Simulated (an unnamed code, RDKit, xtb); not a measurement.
# Isomers of C2H8AlBrSi, a sample narrowed down, part 2 of 2

A sample of isomers of C2H8AlBrSi is drawn. Aim: find which of them has the lowest free energy at 298.15 K, then its properties. The sample is small against all isomers, and the most stable one of this formula need not be in it.

xtb, the unnamed code and PySCF; isolated molecules. Earlier steps stand in the parts before.

## Step 10: c840b at MP2/def2-TZVPP

File input.yaml:

```yaml
crystal:
  periodic: [false, false, false]
  atoms:
    - {symbol: C, position_ang: [-2.278276, 1.971963, 0.506107]}
    - {symbol: C, position_ang: [-1.112157, -1.257543, 0.039467]}
    - {symbol: Al, position_ang: [-2.507213, 0.032932, 0.493252]}
    - {symbol: Br, position_ang: [-4.571647, -0.797267, 1.021135]}
    - {symbol: Si, position_ang: [0.082291, -1.738185, 1.418970]}
    - {symbol: H, position_ang: [-1.217832, 2.270604, 0.465525]}
    - {symbol: H, position_ang: [-2.784764, 2.423126, -0.365879]}
    - {symbol: H, position_ang: [-2.732628, 2.426855, 1.402084]}
    - {symbol: H, position_ang: [-0.507697, -0.829718, -0.782638]}
    - {symbol: H, position_ang: [-1.581157, -2.182630, -0.339455]}
    - {symbol: H, position_ang: [0.776724, -0.524930, 1.950933]}
    - {symbol: H, position_ang: [1.128163, -2.694315, 0.945291]}
    - {symbol: H, position_ang: [-0.652554, -2.375447, 2.552895]}
basis:
  gaussian: {orbitals: def2-TZVPP}
correlation: {method: mp2, frozen_orbitals: {Al: 5, Br: 9, H: 0, C: 1, Si: 5}}
```

Command:

```console
$ dft run input.yaml --threads 2 --pin off --max-ram 5220MiB --events-out events.jsonl --progress --plain --runs-dir runs
```

Log:

```text
Warning: RAYON_NUM_THREADS=2 ignored (pool sized by the plan → 2); use --threads N
Functional definition: HF
  name "HF"
  exchange = exact_x
  correlation = 0
1795 factors; integrals over basis functions are off by at most 1.2e-3 eV
mean field evaluation 1: about -86631.9047 eV, gradient 3.6e1 eV
mean field evaluation 2: about -86632.0808 eV, gradient 3.6e1 eV
mean field evaluation 4: about -86635.6953 eV, gradient 3.4e0 eV
mean field evaluation 8: about -86635.7504 eV, gradient 2.2e-1 eV
mean field -86635.75056937 eV, -3183.8051096033 hartree, gradient 4.2e-6 eV, S^2 0.000000; 0 other end points of the search recorded, 0 dependent functions left out
21 core orbitals not correlated: weight in the atoms' cores, before any rotation towards them, 1.000 or more for the frozen orbitals, at most 0.000 for the correlated occupied ones
reference -86635.75056937 eV, -3183.8051096033 hartree; 20, 20 occupied and 265, 265 virtual orbitals, 1795 factors
second order -22.66816816 eV of doubles, -0.00000000 eV of singles
Total energy: -86658.41873753 eV, -3184.6381494183 hartree
```

Wall time 31 s (2 threads of AMD EPYC (Zen 3), shared host); peak memory 0.92 GiB.

## Step 11: c256a at CCSD(T)/def2-SVP

File input.yaml:

```yaml
basis:
  gaussian:
    orbitals: def2-SVP
crystal:
  periodic: [false, false, false]
  atoms:
    - {symbol: C, position_ang: [0.545228, -0.883799, -1.715794]}
    - {symbol: C, position_ang: [0.894531, 2.333652, -0.653178]}
    - {symbol: Al, position_ang: [1.681336, 0.562824, -1.033870]}
    - {symbol: Br, position_ang: [0.734509, 1.697481, 1.276944]}
    - {symbol: Si, position_ang: [-0.953865, -1.432652, -0.715213]}
    - {symbol: H, position_ang: [-1.709725, -2.520433, -1.411153]}
    - {symbol: H, position_ang: [-1.897232, -0.292761, -0.506626]}
    - {symbol: H, position_ang: [-0.544112, -1.951122, 0.624257]}
    - {symbol: H, position_ang: [1.181827, -1.768886, -1.896081]}
    - {symbol: H, position_ang: [0.170489, -0.563491, -2.707889]}
    - {symbol: H, position_ang: [3.247586, 0.417872, -0.861989]}
    - {symbol: H, position_ang: [-0.130783, 2.587864, -0.949975]}
    - {symbol: H, position_ang: [1.516842, 3.235651, -0.600665]}
correlation:
  method: ccsd_t
  frozen_orbitals: {Al: 5, Br: 9, H: 0, C: 1, Si: 5}
```

Command:

```console
$ dft run input.yaml --threads 2 --pin off --max-ram 5220MiB --events-out events.jsonl --progress --plain --runs-dir runs
```

Log, cut to the lines that bear on the results:

```text
Warning: RAYON_NUM_THREADS=2 ignored (pool sized by the plan → 2); use --threads N
Functional definition: HF
  name "HF"
[...]
1337 factors; integrals over basis functions are off by at most 1.1e-3 eV
[...]
mean field -86617.22978341 eV, -3183.1244832734 hartree, gradient 3.2e-6 eV, S^2 0.000000; 0 other end points of the search recorded, 0 dependent functions left out
21 core orbitals not correlated: weight in the atoms' cores, before any rotation towards them, 1.000 or more for the frozen orbitals, at most 0.000 for the correlated occupied ones
reference -86617.22978341 eV, -3183.1244832734 hartree; 20, 20 occupied and 95, 95 virtual orbitals, 1337 factors
second order -18.60651819 eV of doubles, -0.00000000 eV of singles
cycle   1  -19.61009975 eV  change    -1.0e0 eV  update   9.8e-2
[...]
cycle   8  -20.26023885 eV  change   -4.3e-5 eV  update   4.9e-5
perturbative correction -0.56845983 eV, -0.0208905135 hartree
Total energy: -86638.05848210 eV, -3183.8899238318 hartree
```

Run time: 62 s. Hardware: 2 threads of AMD EPYC (Zen 3), shared host; peak memory 0.87 GiB.

## Step 12: Free energies and the winner

Energies in kcal/mol from c840b; G adds the thermal terms to the CCSD(T)/def2-SVP + MP2/def2-TZVPP - MP2/def2-SVP energy. The columns left of the relaxed level are at the tight-binding geometries.

| label | SMILES | spin | GFN2-xTB | HF/STO-3G | r2SCAN-D4/def2-SVP | B3LYP/def2-SVP | HF/def2-SVP | MP2/def2-SVP | CCSD(T)/def2-SVP + MP2/def2-TZVPP - MP2/def2-SVP | G | share at equilibrium | T1 |
| --- | --- | --- | --- | --- | --- | --- | --- | --- | --- | --- | --- | --- |
| c840b | [CH3][Al]([Br])[CH2][SiH3] | singlet | 0.0 | 0.0 | 0.0 | 0.0 | 0.0 | 0.0 | 0.0 | 0.0 | 100.0 % | 0.009 |
| c256a | [SiH3][CH2][AlH]1[CH2][Br]1 ‡ | singlet | 39.8 | 59.2 | 54.2 | 52.7 | 56.9 | 55.7 | 51.7 | 50.7 | < 0.1 % | 0.010 |

‡ marks the bonded skeleton alone, with all bonds drawn single: no Lewis structure was assigned that passes a check against the bond lengths.

Lowest found: c840b, `[CH3][Al]([Br])[CH2][SiH3]`, a singlet. Bond lengths: C1–Al3 1.953 Å, C2–Al3 1.954 Å, Al3–Br4 2.287 Å, C2–Si5 1.887 Å, C1–H6 1.102 Å, C1–H7 1.105 Å, C1–H8 1.103 Å, C2–H9 1.106 Å, C2–H10 1.104 Å, Si5–H11 1.496 Å, Si5–H12 1.494 Å, Si5–H13 1.494 Å. Some angles: C1–Al3–C2 125.0°, C1–Al3–Br4 117.7°, C2–Al3–Br4 117.3°, Al3–C2–Si5 116.8°, Al3–C1–H6 112.4°, Al3–C1–H7 110.3°, Al3–C1–H8 111.5°, Al3–C2–H9 107.9°, Al3–C2–H10 109.3°, Si5–C2–H9 107.2°.

```xyz
13

C    -2.2783    1.9720    0.5061
C    -1.1122   -1.2575    0.0395
Al   -2.5072    0.0329    0.4933
Br   -4.5716   -0.7973    1.0211
Si    0.0823   -1.7382    1.4190
H    -1.2178    2.2706    0.4655
H    -2.7848    2.4231   -0.3659
H    -2.7326    2.4269    1.4021
H    -0.5077   -0.8297   -0.7826
H    -1.5812   -2.1826   -0.3395
H     0.7767   -0.5249    1.9509
H     1.1282   -2.6943    0.9453
H    -0.6526   -2.3754    2.5529
```

## Step 13: Outcome

The summary covers parts 1 to 2.

| quantity | value |
| --- | --- |
| lowest structure found | [CH3][Al]([Br])[CH2][SiH3], singlet |
| next finalist | [SiH3][CH2][AlH]1[CH2][Br]1 ‡, singlet, 50.7 kcal/mol higher in G |
| share at equilibrium, among the finalists | 100.0 % |
| funnel | 14 starts, 12 minima at GFN2-xTB, 10 screening runs, 3 relaxed, 2 ranked |

The search ends on `[CH3][Al]([Br])[CH2][SiH3]`. The margin of 50.7 kcal/mol over the next finalist is beyond the usual error of the last level; it says nothing of structures that weren't ranked. GFN2-xTB, HF/STO-3G, r2SCAN-D4/def2-SVP, B3LYP/def2-SVP, HF/def2-SVP and MP2/def2-SVP already put its bonding pattern lowest among the structures in one piece. 2 minima inside the window were never screened. Lowest found is not proven lowest: the search is finite, and each finalist counts with one conformer. Only 4 drawn patterns were tried, so whole families of isomers are missing, and the result ranks this sample alone. The lowest isomer need not be the one that is made and kept in a bottle, which depends on barriers.

‡ marks the bonded skeleton alone, with all bonds drawn single: no Lewis structure was assigned that passes a check against the bond lengths.
